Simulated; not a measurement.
# WS: a scan of the volume

The task, for WS: follow the energy without spin against volume.

Program: an electronic-structure code. Level of theory: DFT r2SCAN+U, scalar-relativistic, plane waves, PAW. These are calculated values, not measurements.

7 further runs of the same task are left out: 7 that didn't finish. Runs told in other sessions of the task aren't counted.

## 1. The starting structure

It takes space group Fm-3m (No. 225, cubic). Conventional cell: a = 5.460 Å, b = 5.460 Å, c = 5.460 Å, α = 90.00°, β = 90.00°, γ = 90.00°. W (site symmetry m-3m) has 6 S at 2.73 Å in its first shell of neighbours. Around S (site symmetry m-3m) lie 6 W at 2.73 Å.

Coordinates:

```cif
data_structure
_symmetry_space_group_name_H-M 'Fm-3m'
_symmetry_Int_Tables_number 225
_cell_length_a 5.4599
_cell_length_b 5.4599
_cell_length_c 5.4599
_cell_angle_alpha 90.000
_cell_angle_beta 90.000
_cell_angle_gamma 90.000
_cell_volume 162.76
loop_
_atom_site_label
_atom_site_type_symbol
_atom_site_symmetry_multiplicity
_atom_site_Wyckoff_symbol
_atom_site_fract_x
_atom_site_fract_y
_atom_site_fract_z
_atom_site_occupancy
W1 W 4 a 0.00000 0.00000 0.00000 1
S1 S 4 b 0.50000 0.00000 0.00000 1
```

It is the result of an earlier relaxation at this level (volume 20.35 Å³/atom; gap on the mesh: none (metal), site moments up to 3.0 μB).

This is a hypothetical structure, made by putting the elements on a prototype's sites.

## 2. V/V0 = 0.8, start: no spin polarisation

Input file input.yaml:

```yaml
crystal:
  lattice:
    - [0.0, 2.5342585478, 2.5342585478]
    - [2.5342585478, 0.0, 2.5342585478]
    - [2.5342585478, 2.5342585478, 0.0]
  atoms:
    - { symbol: W, position: [0.0, 0.0, 0.0] }
    - { symbol: S, position: [0.5, 0.5, 0.5] }
basis:
  ecutwfc: 500
kpoints:
  mp_grid: { grid: [14, 14, 14] }
hamiltonian:
  xc: r2scan
  hubbard: { sites: [{ species: W, l: d, u_eff: 6.2 }] }
scf:
  occupations: { method: gaussian, width: 0.1 }
output:
  forces: true
  stress: true
  eigenvalues: true
```

The run is started by

```sh
dft run input.yaml --threads 1 --pin off --max-ram 2560MiB --backend cpu --events-out ev --progress --plain --runs-dir out
```

Output, shortened:

```text
Warning: RAYON_NUM_THREADS=1 ignored (pool sized by the plan → 1); use --threads N
W: projections on atomic orbitals take those of the free atom [Kr 4d10 4f14] 5s2 5p6 5d4 6s2, of charge +0.00 (hamiltonian.pseudopotentials.projection_atoms); the dataset's partial waves leave at most 6.5e-5 of an orbital's norm unspanned inside its sphere
S: projections on atomic orbitals take those of the free atom [Ne] 3s2 3p4, of charge +0.00 (hamiltonian.pseudopotentials.projection_atoms); the dataset's partial waves leave at most 1.6e-7 of an orbital's norm unspanned inside its sphere
[...]
Pseudopotentials: kind: paw
Pseudopotential: W, paw, valence charge 14, recommended cutoff 500 eV (meta_gga), W.paw
Pseudopotential: S, paw, valence charge 6, recommended cutoff 500 eV (meta_gga), S.paw
Functional definition: r2SCAN
[...]
Crystal: 2 atoms, lattice volume = 32.552 Å³
Basis set: ecut = 500 eV, 869 PW (Γ), exchange–correlation on 108×108×108 points (64 copies of the dense FFT grid, shifted against one another)
Bands: 14, of which v1, the nominal top of the filled ones, is band 10 counted from 1 (9 counted from 0)
Symmetry: 48 space group operations
Space group: Fm-3m (ITA 225), of the structure as read, at distance tolerance 3.2e-5 Å
k-points: 104 of 2744
[...]
SCF iter   1: F=—  HF=-11293.211644 eV  |F-HF|=—  |Δ(HF+E_count)|=         —  Δρ=2.88e-2  dr2=2.63e-1  dr2_τ=2.48e-2  ethr=1.31e-3  ⟨swp⟩=1.0  Hψ=10776  notcnv=0
[...]
SCF iter  11: F=-11294.437187 eV  HF=-11294.437187 eV  |F-HF|=1.67e-8  |Δ(HF+E_count)|=   1.88e-6  Δρ=6.78e-6  dr2=5.36e-9  dr2_τ=2.95e-10  ethr=5.00e-10  ⟨swp⟩=6.3  Hψ=7115  notcnv=0
[...]
SCF converged after 11 iterations
Free energy (F): -11294.437187 eV
[...]
E sigma→0 (E₀):  -11294.428534 eV
Entropy (-TS):   -0.017305 eV (-8.653 meV/atom)
Fermi energy:    15.889555 eV
[...]
--- Forces (eV/Å), atoms counted from 1 ---
  atom   1  W     -0.00000000     0.00000000     0.00000000
  atom   2  S      0.00000000     0.00000000     0.00000000
[...]
--- Stress (GPa, compression-positive) ---
        0.578936       0.000000      -0.000000
        0.000000       0.578936      -0.000000
       -0.000000      -0.000000       0.578936
  P = ⅓ Tr σ = 0.5789 GPa (5.789 kbar)
--- Band table (eV; the first three rows and the last of 104) ---
  k-point 0: bands = ["-60.0320", "-23.6510", "-23.6510", "-23.6510", "-0.8684", "12.8759", "12.8759", "12.8759", "12.9833", "12.9833", "12.9833", "16.4604", "16.4604", "18.6612"]
[...]
Occupation matrices written to <dir>
```

It took 24 s on 1 thread of Intel Xeon at 2.50GHz (Skylake/Cascade Lake), shared host; peak memory 0.48 GiB.

Result: -5647.2143 eV/atom at zero smearing, pressure 0.58 GPa and no gap on the mesh. The log warns that the count of filled bands differs between k-points.

## 3. V/V0 = 0.86, start: no spin polarisation

Edit input.yaml of step 2 so:

```diff
@@ -2,5 +2,5 @@
   lattice:
-    - [0.0, 2.5342585478, 2.5342585478]
-    - [2.5342585478, 0.0, 2.5342585478]
-    - [2.5342585478, 2.5342585478, 0.0]
+    - [0.0, 2.5960939679, 2.5960939679]
+    - [2.5960939679, 0.0, 2.5960939679]
+    - [2.5960939679, 2.5960939679, 0.0]
   atoms:
```

The run is started by

```sh
dft run input.yaml --threads 1 --pin off --max-ram 2560MiB --backend cpu --events-out ev --progress --plain --runs-dir out
```

Output, shortened:

```text
Warning: RAYON_NUM_THREADS=1 ignored (pool sized by the plan → 1); use --threads N
W: projections on atomic orbitals take those of the free atom [Kr 4d10 4f14] 5s2 5p6 5d4 6s2, of charge +0.00 (hamiltonian.pseudopotentials.projection_atoms); the dataset's partial waves leave at most 6.5e-5 of an orbital's norm unspanned inside its sphere
S: projections on atomic orbitals take those of the free atom [Ne] 3s2 3p4, of charge +0.00 (hamiltonian.pseudopotentials.projection_atoms); the dataset's partial waves leave at most 1.6e-7 of an orbital's norm unspanned inside its sphere
[...]
[... 4 set-up lines as earlier in the session ...]
[...]
Crystal: 2 atoms, lattice volume = 34.994 Å³
[...]
SCF iter   9: F=-11294.373746 eV  HF=-11294.373746 eV  |F-HF|=4.56e-9  |Δ(HF+E_count)|=   4.59e-6  Δρ=5.38e-6  dr2=1.17e-8  dr2_τ=8.04e-10  ethr=5.00e-10  ⟨swp⟩=3.6  Hψ=6396  notcnv=0
[...]
SCF converged after 9 iterations
Free energy (F): -11294.373746 eV
[...]
E sigma→0 (E₀):  -11294.363797 eV
Entropy (-TS):   -0.019899 eV (-9.950 meV/atom)
Fermi energy:    14.380647 eV
[...]
--- Forces (eV/Å), atoms counted from 1 ---
  atom   1  W     -0.00000000    -0.00000000    -0.00000000
  atom   2  S      0.00000000    -0.00000000     0.00000000
[...]
--- Stress (GPa, compression-positive) ---
       -8.295181      -0.000000       0.000000
        0.000000      -8.295181      -0.000000
       -0.000000       0.000000      -8.295181
  P = ⅓ Tr σ = -8.2952 GPa (-82.952 kbar)
--- Band table (eV; the first three rows and the last of 104) ---
  k-point 0: bands = ["-61.4950", "-25.0927", "-25.0927", "-25.0927", "-1.7076", "11.6941", "11.6941", "11.6941", "11.7212", "11.7212", "11.7212", "15.4446", "15.4446", "16.6520"]
[...]
Occupation matrices written to <dir>
```

Wall time 21 s (1 thread of Intel Xeon at 2.50GHz (Skylake/Cascade Lake), shared host); peak memory 0.49 GiB.

Result: -5647.1819 eV/atom at zero smearing, pressure -8.30 GPa and no gap on the mesh. The log warns that the count of filled bands differs between k-points.

## 4. V/V0 = 0.92, start: no spin polarisation

Edit input.yaml of step 3 so:

```diff
@@ -2,5 +2,5 @@
   lattice:
-    - [0.0, 2.5960939679, 2.5960939679]
-    - [2.5960939679, 0.0, 2.5960939679]
-    - [2.5960939679, 2.5960939679, 0.0]
+    - [0.0, 2.6551162055, 2.6551162055]
+    - [2.6551162055, 0.0, 2.6551162055]
+    - [2.6551162055, 2.6551162055, 0.0]
   atoms:
```

The run is started by

```sh
dft run input.yaml --threads 1 --pin off --max-ram 2560MiB --backend cpu --events-out ev --progress --plain --runs-dir out
```

Output, shortened:

```text
Warning: RAYON_NUM_THREADS=1 ignored (pool sized by the plan → 1); use --threads N
W: projections on atomic orbitals take those of the free atom [Kr 4d10 4f14] 5s2 5p6 5d4 6s2, of charge +0.00 (hamiltonian.pseudopotentials.projection_atoms); the dataset's partial waves leave at most 6.5e-5 of an orbital's norm unspanned inside its sphere
S: projections on atomic orbitals take those of the free atom [Ne] 3s2 3p4, of charge +0.00 (hamiltonian.pseudopotentials.projection_atoms); the dataset's partial waves leave at most 1.6e-7 of an orbital's norm unspanned inside its sphere
[...]
[... 4 set-up lines as earlier in the session ...]
[...]
Crystal: 2 atoms, lattice volume = 37.435 Å³
[...]
SCF iter   9: F=-11294.199830 eV  HF=-11294.199830 eV  |F-HF|=5.14e-9  |Δ(HF+E_count)|=   2.56e-6  Δρ=8.05e-6  dr2=3.42e-8  dr2_τ=1.38e-9  ethr=5.00e-10  ⟨swp⟩=7.8  Hψ=8798  notcnv=0
[...]
SCF converged after 9 iterations
Free energy (F): -11294.199830 eV
[...]
E sigma→0 (E₀):  -11294.188519 eV
Entropy (-TS):   -0.022624 eV (-11.312 meV/atom)
Fermi energy:    13.051977 eV
[...]
--- Forces (eV/Å), atoms counted from 1 ---
  atom   1  W     -0.00000000     0.00000000     0.00000000
  atom   2  S      0.00000000     0.00000000    -0.00000000
[...]
--- Stress (GPa, compression-positive) ---
      -14.113645      -0.000000       0.000000
        0.000000     -14.113645       0.000000
       -0.000000       0.000000     -14.113645
  P = ⅓ Tr σ = -14.1136 GPa (-141.136 kbar)
--- Band table (eV; the first three rows and the last of 104) ---
  k-point 0: bands = ["-62.7812", "-26.3625", "-26.3625", "-26.3625", "-2.4436", "10.5736", "10.5736", "10.5736", "10.6932", "10.6932", "10.6932", "14.5373", "14.5373", "14.9110", "23.0214", "25.6684", "25.6684", "25.6684"]
[...]
Occupation matrices written to <dir>
```

Wall time 27 s (1 thread of Intel Xeon at 2.50GHz (Skylake/Cascade Lake), shared host); peak memory 0.55 GiB.

Read-out: -5647.0943 eV/atom at zero smearing, pressure -14.11 GPa and no gap on the mesh. The log warns that the count of filled bands differs between k-points.

## 5. V/V0 = 0.96, start: no spin polarisation

Edit input.yaml of step 4 so:

```diff
@@ -2,5 +2,5 @@
   lattice:
-    - [0.0, 2.6551162055, 2.6551162055]
-    - [2.6551162055, 0.0, 2.6551162055]
-    - [2.6551162055, 2.6551162055, 0.0]
+    - [0.0, 2.6930515623, 2.6930515623]
+    - [2.6930515623, 0.0, 2.6930515623]
+    - [2.6930515623, 2.6930515623, 0.0]
   atoms:
```

The run is started by

```sh
dft run input.yaml --threads 1 --pin off --max-ram 2560MiB --backend cpu --events-out ev --progress --plain --runs-dir out
```

Output, shortened:

```text
Warning: RAYON_NUM_THREADS=1 ignored (pool sized by the plan → 1); use --threads N
W: projections on atomic orbitals take those of the free atom [Kr 4d10 4f14] 5s2 5p6 5d4 6s2, of charge +0.00 (hamiltonian.pseudopotentials.projection_atoms); the dataset's partial waves leave at most 6.5e-5 of an orbital's norm unspanned inside its sphere
S: projections on atomic orbitals take those of the free atom [Ne] 3s2 3p4, of charge +0.00 (hamiltonian.pseudopotentials.projection_atoms); the dataset's partial waves leave at most 1.6e-7 of an orbital's norm unspanned inside its sphere
[...]
[... 4 set-up lines as earlier in the session ...]
[...]
Crystal: 2 atoms, lattice volume = 39.063 Å³
[...]
SCF iter  10: F=-11294.042233 eV  HF=-11294.042233 eV  |F-HF|=3.38e-10  |Δ(HF+E_count)|=   3.88e-7  Δρ=1.79e-6  dr2=9.93e-10  dr2_τ=1.72e-10  ethr=5.00e-10  ⟨swp⟩=9.3  Hψ=8444  notcnv=0
[...]
SCF converged after 10 iterations
Free energy (F): -11294.042233 eV
[...]
E sigma→0 (E₀):  -11294.029948 eV
Entropy (-TS):   -0.024572 eV (-12.286 meV/atom)
Fermi energy:    12.250686 eV
[...]
--- Forces (eV/Å), atoms counted from 1 ---
  atom   1  W     -0.00000000     0.00000000     0.00000000
  atom   2  S      0.00000000    -0.00000000    -0.00000000
[...]
--- Stress (GPa, compression-positive) ---
      -16.780994       0.000000      -0.000000
        0.000000     -16.780994       0.000000
        0.000000       0.000000     -16.780994
  P = ⅓ Tr σ = -16.7810 GPa (-167.810 kbar)
--- Band table (eV; the first three rows and the last of 104) ---
  k-point 0: bands = ["-63.5551", "-27.1278", "-27.1278", "-27.1278", "-2.8873", "9.9046", "9.9046", "9.9046", "10.0670", "10.0670", "10.0670", "13.8757", "13.9854", "13.9854", "22.2792", "24.6589", "24.6589", "24.6589"]
[...]
Occupation matrices written to <dir>
```

Run time: 26 s. Hardware: 1 thread of Intel Xeon at 2.50GHz (Skylake/Cascade Lake), shared host; peak memory 0.56 GiB.

Result: -5647.0150 eV/atom at zero smearing, pressure -16.78 GPa and no gap on the mesh. The log warns that the count of filled bands differs between k-points.

## 6. V/V0 = 1.04, start: no spin polarisation

Edit input.yaml of step 5 so:

```diff
@@ -2,5 +2,5 @@
   lattice:
-    - [0.0, 2.6930515623, 2.6930515623]
-    - [2.6930515623, 0.0, 2.6930515623]
-    - [2.6930515623, 2.6930515623, 0.0]
+    - [0.0, 2.7658717429, 2.7658717429]
+    - [2.7658717429, 0.0, 2.7658717429]
+    - [2.7658717429, 2.7658717429, 0.0]
   atoms:
```

The run is started by

```sh
dft run input.yaml --threads 1 --pin off --max-ram 2560MiB --backend cpu --events-out ev --progress --plain --runs-dir out
```

Output, shortened:

```text
Warning: RAYON_NUM_THREADS=1 ignored (pool sized by the plan → 1); use --threads N
W: projections on atomic orbitals take those of the free atom [Kr 4d10 4f14] 5s2 5p6 5d4 6s2, of charge +0.00 (hamiltonian.pseudopotentials.projection_atoms); the dataset's partial waves leave at most 6.5e-5 of an orbital's norm unspanned inside its sphere
S: projections on atomic orbitals take those of the free atom [Ne] 3s2 3p4, of charge +0.00 (hamiltonian.pseudopotentials.projection_atoms); the dataset's partial waves leave at most 1.6e-7 of an orbital's norm unspanned inside its sphere
[...]
[... 4 set-up lines as earlier in the session ...]
[...]
Crystal: 2 atoms, lattice volume = 42.318 Å³
[...]
SCF iter  10: F=-11293.663559 eV  HF=-11293.663559 eV  |F-HF|=1.24e-9  |Δ(HF+E_count)|=   3.49e-7  Δρ=2.31e-6  dr2=2.35e-9  dr2_τ=1.50e-10  ethr=3.30e-10  ⟨swp⟩=4.1  Hψ=5139  notcnv=0
[...]
SCF converged after 10 iterations
Free energy (F): -11293.663559 eV
[...]
E sigma→0 (E₀):  -11293.649149 eV
Entropy (-TS):   -0.028819 eV (-14.409 meV/atom)
Fermi energy:    10.818918 eV
[...]
--- Forces (eV/Å), atoms counted from 1 ---
  atom   1  W     -0.00000000     0.00000000    -0.00000000
  atom   2  S      0.00000000    -0.00000000    -0.00000000
[...]
--- Stress (GPa, compression-positive) ---
      -20.120774       0.000000      -0.000000
        0.000000     -20.120774       0.000000
       -0.000000       0.000000     -20.120774
  P = ⅓ Tr σ = -20.1208 GPa (-201.208 kbar)
--- Band table (eV; the first three rows and the last of 104) ---
  k-point 0: bands = ["-64.9334", "-28.4932", "-28.4932", "-28.4932", "-3.6821", "8.7218", "8.7218", "8.7218", "8.9348", "8.9348", "8.9348", "12.0564", "12.9895", "12.9895", "20.9393", "22.8714", "22.8714", "22.8714"]
[...]
Occupation matrices written to <dir>
```

Wall time 28 s (1 thread of Intel Xeon at 2.50GHz (Skylake/Cascade Lake), shared host); peak memory 0.56 GiB.

Result: -5646.8246 eV/atom at zero smearing, pressure -20.12 GPa and no gap on the mesh. The log warns that the count of filled bands differs between k-points.

## 7. V/V0 = 1.1, start: no spin polarisation

Edit input.yaml of step 6 so:

```diff
@@ -2,5 +2,5 @@
   lattice:
-    - [0.0, 2.7658717429, 2.7658717429]
-    - [2.7658717429, 0.0, 2.7658717429]
-    - [2.7658717429, 2.7658717429, 0.0]
+    - [0.0, 2.8180702773, 2.8180702773]
+    - [2.8180702773, 0.0, 2.8180702773]
+    - [2.8180702773, 2.8180702773, 0.0]
   atoms:
```

The run is started by

```sh
dft run input.yaml --threads 1 --pin off --max-ram 2560MiB --backend cpu --events-out ev --progress --plain --runs-dir out
```

Output, shortened:

```text
Warning: RAYON_NUM_THREADS=1 ignored (pool sized by the plan → 1); use --threads N
W: projections on atomic orbitals take those of the free atom [Kr 4d10 4f14] 5s2 5p6 5d4 6s2, of charge +0.00 (hamiltonian.pseudopotentials.projection_atoms); the dataset's partial waves leave at most 6.5e-5 of an orbital's norm unspanned inside its sphere
S: projections on atomic orbitals take those of the free atom [Ne] 3s2 3p4, of charge +0.00 (hamiltonian.pseudopotentials.projection_atoms); the dataset's partial waves leave at most 1.6e-7 of an orbital's norm unspanned inside its sphere
[...]
[... 4 set-up lines as earlier in the session ...]
[...]
Crystal: 2 atoms, lattice volume = 44.760 Å³
[...]
SCF iter  12: F=-11293.346058 eV  HF=-11293.346058 eV  |F-HF|=7.09e-11  |Δ(HF+E_count)|=   3.50e-9  Δρ=8.86e-7  dr2=2.46e-10  dr2_τ=7.95e-11  ethr=1.08e-10  ⟨swp⟩=2.2  Hψ=5820  notcnv=0
[...]
SCF converged after 12 iterations
Free energy (F): -11293.346058 eV
[...]
E sigma→0 (E₀):  -11293.329878 eV
Entropy (-TS):   -0.032361 eV (-16.181 meV/atom)
Fermi energy:    9.871569 eV
[...]
--- Forces (eV/Å), atoms counted from 1 ---
  atom   1  W     -0.00000000    -0.00000000    -0.00000000
  atom   2  S      0.00000000    -0.00000000    -0.00000000
[...]
--- Stress (GPa, compression-positive) ---
      -21.415719      -0.000000      -0.000000
        0.000000     -21.415719       0.000000
       -0.000000      -0.000000     -21.415719
  P = ⅓ Tr σ = -21.4157 GPa (-214.157 kbar)
--- Band table (eV; the first three rows and the last of 104) ---
  k-point 0: bands = ["-65.8404", "-29.3936", "-29.3936", "-29.3936", "-4.2114", "7.9479", "7.9479", "7.9479", "8.1755", "8.1755", "8.1755", "10.8768", "12.3244", "12.3244", "20.0427", "21.7005", "21.7005", "21.7005"]
[...]
Occupation matrices written to <dir>
```

Run time: 30 s. Hardware: 1 thread of Intel Xeon at 2.50GHz (Skylake/Cascade Lake), shared host; peak memory 0.57 GiB.

Result: -5646.6649 eV/atom at zero smearing, pressure -21.42 GPa and no gap on the mesh. The log warns that the count of filled bands differs between k-points.

## 8. V/V0 = 1.18, start: no spin polarisation

Edit input.yaml of step 7 so:

```diff
@@ -2,5 +2,5 @@
   lattice:
-    - [0.0, 2.8180702773, 2.8180702773]
-    - [2.8180702773, 0.0, 2.8180702773]
-    - [2.8180702773, 2.8180702773, 0.0]
+    - [0.0, 2.8847948015, 2.8847948015]
+    - [2.8847948015, 0.0, 2.8847948015]
+    - [2.8847948015, 2.8847948015, 0.0]
   atoms:
```

The run is started by

```sh
dft run input.yaml --threads 1 --pin off --max-ram 2560MiB --backend cpu --events-out ev --progress --plain --runs-dir out
```

Output, shortened:

```text
Warning: RAYON_NUM_THREADS=1 ignored (pool sized by the plan → 1); use --threads N
W: projections on atomic orbitals take those of the free atom [Kr 4d10 4f14] 5s2 5p6 5d4 6s2, of charge +0.00 (hamiltonian.pseudopotentials.projection_atoms); the dataset's partial waves leave at most 6.5e-5 of an orbital's norm unspanned inside its sphere
S: projections on atomic orbitals take those of the free atom [Ne] 3s2 3p4, of charge +0.00 (hamiltonian.pseudopotentials.projection_atoms); the dataset's partial waves leave at most 1.6e-7 of an orbital's norm unspanned inside its sphere
[...]
[... 4 set-up lines as earlier in the session ...]
[...]
Crystal: 2 atoms, lattice volume = 48.015 Å³
[...]
SCF iter  12: F=-11292.902237 eV  HF=-11292.902237 eV  |F-HF|=2.03e-9  |Δ(HF+E_count)|=   1.00e-7  Δρ=2.16e-6  dr2=1.24e-9  dr2_τ=3.60e-10  ethr=5.00e-10  ⟨swp⟩=9.6  Hψ=8350  notcnv=0
[...]
SCF converged after 12 iterations
Free energy (F): -11292.902237 eV
[...]
E sigma→0 (E₀):  -11292.883401 eV
Entropy (-TS):   -0.037671 eV (-18.835 meV/atom)
Fermi energy:    8.748067 eV
[...]
--- Forces (eV/Å), atoms counted from 1 ---
  atom   1  W     -0.00000000    -0.00000000    -0.00000000
  atom   2  S      0.00000000    -0.00000000     0.00000000
[...]
--- Stress (GPa, compression-positive) ---
      -22.114303      -0.000000      -0.000000
       -0.000000     -22.114303       0.000000
        0.000000      -0.000000     -22.114303
  P = ⅓ Tr σ = -22.1143 GPa (-221.143 kbar)
--- Band table (eV; the first three rows and the last of 104) ---
  k-point 0: bands = ["-66.9083", "-30.4562", "-30.4562", "-30.4562", "-4.8455", "7.0383", "7.0383", "7.0383", "7.2636", "7.2636", "7.2636", "9.5055", "11.5294", "11.5294", "18.9680", "20.3239", "20.3239", "20.3239"]
[...]
Occupation matrices written to <dir>
```

It took 31 s on 1 thread of Intel Xeon at 2.50GHz (Skylake/Cascade Lake), shared host; peak memory 0.59 GiB.

Read-out: -5646.4417 eV/atom at zero smearing, pressure -22.11 GPa and no gap on the mesh. The log warns that the count of filled bands differs between k-points.

## 9. Summary: the volume

The cell is scaled evenly at fixed fractional positions; V0 is the volume of the base cell. Start: no spin polarisation.

```tsv
V/V0	energy above the lowest (meV/atom)	pressure (GPa)
0.80	0.00	0.6
0.86	32.4	-8.3
0.92	120	-14.1
0.96	199	-16.8
1.00	290	-18.7
1.04	390	-20.1
1.10	549	-21.4
1.18	773	-22.1
```

## 10. Outcome

```
                                  quantity        value
lowest point, start “no spin polarisation”  V/V0 = 0.80
```

In words: The pressure passes through zero near V/V0 = 0.804, about 16.36 Å³/atom. The base cell is magnetic, so this curve without spin is not the ground state's. Spin-orbit coupling is left out for W.
